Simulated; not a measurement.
# UBLYP/def2-SVP (core potential) run of SnSiH4OF (SMILES [F][SnH][O][SiH3])

Aim: the vertical doublet–quartet gap of SnSiH4OF at UBLYP/def2-SVP (core potential), from 2 runs. 

Program for the calculation: unnamed code.

106 further runs of the same task are left out: 3 that didn't finish, 103 set aside as unsound or not needed. Runs told in other sessions of the task aren't counted.

### Step 1. The molecule

SnSiH4OF: 8 atoms, total charge 0, spin state doublet. As SMILES, `[F][SnH][O][SiH3]`. The shape is that of a PBE0-D4/def2-TZVP optimisation. This is one conformer, not always the lowest.

Bond lengths: F1–Sn2 1.929 Å, Sn2–O3 1.951 Å, O3–Si4 1.640 Å, Sn2–H5 1.742 Å, Si4–H6 1.486 Å, Si4–H7 1.486 Å, Si4–H8 1.489 Å. Angles: F1–Sn2–O3 102.1°, Sn2–O3–Si4 137.7°, F1–Sn2–H5 106.1°, O3–Sn2–H5 105.6°, O3–Si4–H6 108.6°, O3–Si4–H7 110.5°, O3–Si4–H8 111.0°, H6–Si4–H7 109.2°, H6–Si4–H8 108.8°, H7–Si4–H8 108.7°.

### Step 2. The energy at UBLYP/def2-SVP (core potential)

job.yaml

```yaml
crystal:
  periodic: [false, false, false]
  atoms:
    - {symbol: F, position_ang: [-1.607300, 1.731700, 1.020300]}
    - {symbol: Sn, position_ang: [-0.420700, 1.874500, -0.493500]}
    - {symbol: O, position_ang: [0.210000, 0.039300, -0.694400]}
    - {symbol: Si, position_ang: [0.713800, -1.182700, 0.276900]}
    - {symbol: H, position_ang: [-1.435700, 2.176300, -1.877100]}
    - {symbol: H, position_ang: [1.729100, -1.982100, -0.456700]}
    - {symbol: H, position_ang: [-0.427200, -2.061300, 0.643600]}
    - {symbol: H, position_ang: [1.330300, -0.652900, 1.525000]}
basis:
  gaussian:
    orbitals: def2-SVP
magnetization:
  spin_polarized: true
  initial_magnetization: 1
hamiltonian:
  xc: {name: BLYP}
accuracy: high
output: {orbitals: {seedname: orbitals}}
```

The run is started by

```sh
dft run job.yaml --threads 1 --pin off --max-ram 3480MiB --events-out events.jsonl --progress --plain --runs-dir runs
```

Output:

```text
Warning: RAYON_NUM_THREADS=1 ignored (pool sized by the plan → 1); use --threads N
Functional definition: BLYP
  name "BLYP"
  parameter beta = 0.0042
  parameter a = 0.04918
  parameter b = 0.132
  parameter c = 0.2533
  parameter d = 0.349
  exchange = b88_x(beta = beta)
  correlation = lyp_c(a = a, b = b, c = c, d = d)
2096 factors; integrals over basis functions are off by at most 8.4e-9 eV
mean field evaluation 1: about -18520.4645 eV, gradient 5.2e1 eV
mean field evaluation 2: about -18412.0394 eV, gradient 1.5e2 eV
mean field evaluation 4: about -18527.7217 eV, gradient 2.7e1 eV
mean field evaluation 8: about -18530.3778 eV, gradient 3.7e-1 eV
mean field evaluation 16: about -18530.3788 eV, gradient 8.2e-5 eV
mean field -18530.37876068 eV, -680.9788591133 hartree, gradient 2.5e-8 eV, S^2 0.752575; 0 other end points of the search recorded, 0 dependent functions left out
reference -18530.37881884 eV, -680.9788612505 hartree; 29, 28 occupied and 63, 64 virtual orbitals, 2096 factors
Total energy: -18530.37881884 eV, -680.9788612505 hartree
```

It took 14 s on 1 thread of Arm Neoverse V1, shared host; peak memory 0.31 GiB.

### Step 3. The quartet, same level

job.yaml: that of step 2 with these lines changed.

```diff
@@ -12,9 +12,5 @@
 basis:
-  gaussian:
-    orbitals: def2-SVP
-magnetization:
-  spin_polarized: true
-  initial_magnetization: 1
-hamiltonian:
-  xc: {name: BLYP}
+  gaussian: {orbitals: def2-SVP}
+magnetization: {spin_polarized: true, initial_magnetization: 3}
+hamiltonian: {xc: {name: BLYP}}
 accuracy: high
```

The run is started by

```sh
dft run job.yaml --threads 1 --pin off --max-ram 3480MiB --events-out events.jsonl --progress --plain --runs-dir runs
```

Output:

```text
Warning: RAYON_NUM_THREADS=1 ignored (pool sized by the plan → 1); use --threads N
[... 9 set-up lines as earlier in the session ...]
2096 factors; integrals over basis functions are off by at most 8.4e-9 eV
mean field evaluation 1: about -18514.6027 eV, gradient 5.0e1 eV
mean field evaluation 2: about -18415.0382 eV, gradient 1.5e2 eV
mean field evaluation 4: about -18517.0768 eV, gradient 3.6e1 eV
mean field evaluation 8: about -18523.9862 eV, gradient 3.3e0 eV
mean field evaluation 16: about -18524.0448 eV, gradient 1.5e-1 eV
mean field evaluation 32: about -18524.0449 eV, gradient 1.5e-6 eV
mean field evaluation 64: about -18524.0310 eV, gradient 7.2e-1 eV
mean field evaluation 96: about -18522.1193 eV, gradient 3.5e0 eV
mean field -18524.04492944 eV, -680.7460951082 hartree, gradient 4.9e-8 eV, S^2 3.755189; 10 other end points of the search recorded, 0 dependent functions left out
reference -18524.04498871 eV, -680.7460972865 hartree; 30, 27 occupied and 62, 65 virtual orbitals, 2096 factors
Total energy: -18524.04498871 eV, -680.7460972865 hartree
```

Run time: 37 s. Hardware: 1 thread of Arm Neoverse V1, shared host; peak memory 0.32 GiB.

### Step 4. Outcome

At UBLYP/def2-SVP (core potential):

| quantity | value |
| --- | --- |
| doublet: total energy | -680.97886 Eh |
| doublet: HOMO energy (highest over α and β) | -5.66 eV |
| doublet: LUMO energy (lowest over α and β) | -4.79 eV |
| doublet: ⟨S²⟩ | 0.753 |
| quartet: total energy | -680.74610 Eh |
| quartet: HOMO energy (highest over α and β) | -1.37 eV |
| quartet: ⟨S²⟩ | 3.755 |
| vertical energy of the quartet above the doublet | 6.334 eV |

At this shape the quartet lies 6.33 eV (146 kcal/mol) above the doublet.
